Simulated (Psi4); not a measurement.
# HSE06/def2-SVP (core potential) run of CH3ClFIn (SMILES [CH3][In]([F])[Cl])

Aim: the vertical ionisation energy of CH3ClFIn at HSE06/def2-SVP (core potential), from 2 runs. 

Program for the calculation: Psi4 1.11.

6 further runs of the same task are left out: 5 that didn't finish, 1 set aside as unsound or not needed. Runs told in other sessions of the task aren't counted.

## (1) Starting point

CH3ClFIn has 7 atoms, charge 0, and is taken as a singlet. As SMILES, `[CH3][In]([F])[Cl]`. Geometry: relaxed at PBE0-D4/def2-TZVP.

Bond lengths: C1–In2 2.122 Å, In2–F3 1.947 Å, In2–Cl4 2.316 Å, C1–H5 1.089 Å, C1–H6 1.090 Å, C1–H7 1.088 Å. Angles: C1–In2–F3 121.8°, C1–In2–Cl4 129.4°, F3–In2–Cl4 108.8°, In2–C1–H5 109.1°, In2–C1–H6 108.9°, In2–C1–H7 109.1°, H5–C1–H6 109.2°, H5–C1–H7 110.4°, H6–C1–H7 110.2°.

## (2) Energy and gradient at HSE06/def2-SVP (core potential)

File calc.py:

```python
import psi4

psi4.set_memory(2200000000)
psi4.set_num_threads(1)
psi4.set_output_file('output.dat', False)

mol = psi4.geometry("""
0 1
C     -0.390800     0.951400     0.427300
In     0.391000    -0.846100    -0.384300
F      2.306000    -1.125500    -0.600500
Cl    -0.728400    -2.728700    -1.135500
H     -1.112900     1.373000    -0.270800
H     -0.891300     0.725700     1.368500
H      0.426300     1.650400     0.595200
symmetry c1
""")

options = {'basis': 'def2-SVP', 'reference': 'rks', 'puream': True, 'e_convergence': 1e-09, 'd_convergence': 1e-08, 'scf_type': 'pk', 'dft_radial_points': 99, 'dft_spherical_points': 590}
psi4.set_options(options)

energy_value, wavefunction = psi4.gradient('hse06', return_wfn=True)
psi4.oeprop(wavefunction, 'DIPOLE', 'WIBERG_LOWDIN_INDICES', 'MAYER_INDICES')
print('gradient / Eh bohr^-1')
print(energy_value.np.round(6))
print(f'energy = {wavefunction.energy():.10f} Eh')
for k, v in sorted(psi4.core.scalar_variables().items()):
    print(f'{k:45s} {v:18.10f}')
```

Command:

```bash
$ python calc.py
```

output.dat:

```text
[...]
    !!!  WARNING: ECP capability is in beta. Please check occupations closely.  !!!
[...]
  Running in c1 symmetry.
[...]
  Nuclear repulsion =  240.938696889581763
[...]
  Multiplicity = 1
[...]
  Nalpha       = 28
  Nbeta        = 28
[...]
    Number of basis functions: 87
[...]
   @RKS iter   1:  -789.31337544248913   -1.05025e+00   9.47363e-03 ADIIS/DIIS
[...]
   @RKS iter  11:  -789.64056634324561   -1.81899e-12   9.65895e-09 DIIS
[...]
    Orbital Energies [Eh]
    ---------------------
    Doubly Occupied:
       1A   -101.649919     2A    -24.684187     3A    -10.252610
       4A     -9.493797     5A     -7.230591     6A     -7.225204
       7A     -7.224503     8A     -4.731764     9A     -3.133312
      10A     -3.124787    11A     -3.122060    12A     -1.083926
      13A     -0.832742    14A     -0.807431    15A     -0.800961
      16A     -0.798864    17A     -0.793421    18A     -0.762135
      19A     -0.705582    20A     -0.436141    21A     -0.433208
      22A     -0.432207    23A     -0.360233    24A     -0.353777
      25A     -0.351883    26A     -0.317595    27A     -0.311351
      28A     -0.300509
[...]
  @RKS Final Energy:  -789.64056634324561
   => Energetics <=
    Nuclear Repulsion Energy =            240.9386968895817631
    One-Electron Energy =               -1643.6366798440810726
    Two-Electron Energy =                 660.7909784670465569
    DFT Exchange-Correlation Energy =     -47.7335618557928285
    Empirical Dispersion Energy =           0.0000000000000000
    VV10 Nonlocal Energy =                  0.0000000000000000
    Total Energy =                       -789.6405663432456095
[...]
  -Total Gradient:
     Atom            X                  Y                   Z
    ------   -----------------  -----------------  -----------------
       1       -0.000432590493     0.001821903651     0.000776688764
       2        0.000370780674    -0.004296461282    -0.001861538070
       3       -0.006042182063     0.000745596417     0.000613744596
       4        0.004177200193     0.006483962479     0.002563919623
       5        0.003955257230    -0.002307149770     0.003986091796
       6        0.002666829968     0.001402706029    -0.005196683945
       7       -0.004692896797    -0.003874269137    -0.000891895868
[...]
 Multipole Moments:
 ------------------------------------------------------------------------------------
     Multipole            Electronic (a.u.)      Nuclear  (a.u.)        Total (a.u.)
 ------------------------------------------------------------------------------------
 L = 1.  Multiply by 2.5417464519 to convert [e a0] to [Debye]
 Dipole X            :          8.0753035           -8.8707144           -0.7954109
 Dipole Y            :          9.3372113           -8.0893704            1.2478409
 Dipole Z            :          3.5817894           -3.0043028            0.5774865
 Magnitude           :                                                    1.5884824
[...]
```

The script printed:

```text
gradient / Eh bohr^-1
[[-0.000433  0.001822  0.000777]
 [ 0.000371 -0.004296 -0.001862]
 [-0.006042  0.000746  0.000614]
 [ 0.004177  0.006484  0.002564]
 [ 0.003955 -0.002307  0.003986]
 [ 0.002667  0.001403 -0.005197]
 [-0.004693 -0.003874 -0.000892]]
energy = -789.6405663432 Eh
CURRENT ENERGY                                   -789.6405663432
CURRENT REFERENCE ENERGY                         -789.6405663432
DD SOLVATION ENERGY                                 0.0000000000
DFT FUNCTIONAL TOTAL ENERGY                      -789.6405663432
DFT TOTAL ENERGY                                 -789.6405663432
DFT VV10 ENERGY                                     0.0000000000
DFT XC ENERGY                                     -47.7335618558
GRID ELECTRONS ALPHA                               27.9999993897
GRID ELECTRONS BETA                                27.9999993897
GRID ELECTRONS TOTAL                               55.9999987794
NUCLEAR REPULSION ENERGY                          240.9386968896
ONE-ELECTRON ENERGY                             -1643.6366798441
PCM POLARIZATION ENERGY                             0.0000000000
PE ENERGY                                           0.0000000000
SCF ITERATION ENERGY                             -789.6405663432
SCF ITERATIONS                                     11.0000000000
SCF TOTAL ENERGY                                 -789.6405663432
TWO-ELECTRON ENERGY                               660.7909784670
XC GRID RADIAL POINTS                              99.0000000000
XC GRID SPHERICAL POINTS                          590.0000000000
XC GRID TOTAL POINTS                           388999.0000000000
```

It took 40 s on 1 thread of AMD EPYC 7R32 (Zen 2), shared host; peak memory 1.1 GiB.

## (3) The doublet cation, same level

File calc.inp:

```
memory 2.2 GB

molecule system {
  1 2
  C
  In 1 2.121535
  F 2 1.947314 1 121.76454
  Cl 2 2.3155 3 108.8288 1 -179.96375
  H 1 1.089274 2 109.08969 3 125.2862
  H 1 1.089632 5 109.22358 2 -118.94781
  H 1 1.088322 5 110.36468 6 -121.24898
  symmetry c1
}

set {
  basis def2-SVP
  reference uks
  puream true
  e_convergence 1e-09
  d_convergence 1e-08
  scf_type pk
  dft_radial_points 99
  dft_spherical_points 590
  maxiter 100
}

gradient("hse06")
```

Command:

```bash
$ psi4 calc.inp calc.out -n 1
```

calc.out (excerpt; [...] marks lines left out):

```text
[...]
    !!!  WARNING: ECP capability is in beta. Please check occupations closely.  !!!
[...]
  Running in c1 symmetry.
[...]
  Nuclear repulsion =  240.938707673130864
[...]
  Multiplicity = 2
[...]
  Nalpha       = 28
  Nbeta        = 27
[...]
    Number of basis functions: 87
[...]
   @UKS iter   1:  -788.83078427955309   -6.42648e-01   9.81703e-03 DIIS/ADIIS
[...]
   @UKS iter  19:  -789.24496753353890   -3.22871e-11   9.73300e-09 DIIS
[...]
   @S^2 Observed:                7.632931553E-01
[...]
  @UKS Final Energy:  -789.24496753353890
   => Energetics <=
    Nuclear Repulsion Energy =            240.9387076731308639
    One-Electron Energy =               -1630.0295788768535203
    Two-Electron Energy =                 647.2833254249736683
    DFT Exchange-Correlation Energy =     -47.4374217547899377
    Empirical Dispersion Energy =           0.0000000000000000
    VV10 Nonlocal Energy =                  0.0000000000000000
    Total Energy =                       -789.2449675335388974
  UHF NO Occupations:
  HONO-2 :   26  A 1.9989303
  HONO-1 :   27  A 1.9949400
[...]
 Multipole Moments:
 ------------------------------------------------------------------------------------
     Multipole            Electronic (a.u.)      Nuclear  (a.u.)        Total (a.u.)
 ------------------------------------------------------------------------------------
 L = 1.  Multiply by 2.5417464519 to convert [e a0] to [Debye]
 Dipole X            :         -0.0219420            0.0240003            0.0020583
 Dipole Y            :        -10.6286818           11.4341561            0.8054743
 Dipole Z            :         -6.6795868            4.7342190           -1.9453678
 Magnitude           :                                                    2.1055282
[...]
  -Total Gradient:
     Atom            X                  Y                   Z
    ------   -----------------  -----------------  -----------------
       1       -0.000138891083    -0.003767019075     0.035754246190
       2        0.000000100702     0.017005803717    -0.016763930843
       3       -0.000005980276    -0.001400101486     0.005964055962
       4       -0.000015209052    -0.013211854369    -0.004545408471
       5        0.009264549038    -0.006224373908    -0.006055806071
       6       -0.010193981037    -0.004671951879    -0.006357175128
       7        0.001089563615     0.012261550391    -0.007963367807
[...]
```

It took 71 s on 1 thread of AMD EPYC 7R32 (Zen 2), shared host; peak memory 1.1 GiB.

## (4) Results

Level: HSE06/def2-SVP (core potential).

| quantity | value |
| --- | --- |
| singlet CH3ClFIn: total energy | -789.64057 Eh |
| singlet CH3ClFIn: dipole moment | 4.04 D |
| singlet CH3ClFIn: HOMO energy | -8.18 eV |
| singlet CH3ClFIn: LUMO energy | -1.82 eV |
| singlet CH3ClFIn: HOMO–LUMO gap | 6.36 eV |
| singlet CH3ClFIn: largest force on an atom | 0.418 eV/Å |
| doublet cation: total energy | -789.24497 Eh |
| doublet cation: HOMO energy (highest over α and β) | -14.44 eV |
| doublet cation: LUMO energy (lowest over α and β) | -13.29 eV |
| doublet cation: ⟨S²⟩ | 0.763 |
| doublet cation: largest force on an atom | 1.849 eV/Å |
| vertical ionisation energy (to the doublet cation) | 10.765 eV |

What this shows: The vertical ionisation energy comes to 10.76 eV (248 kcal/mol). The largest force (singlet CH3ClFIn) is 0.42 eV/Å: the shape isn't a stationary point for this species at this level. −ε(HOMO) before ionisation, 8.18 eV, is 2.59 eV below this ionisation energy.
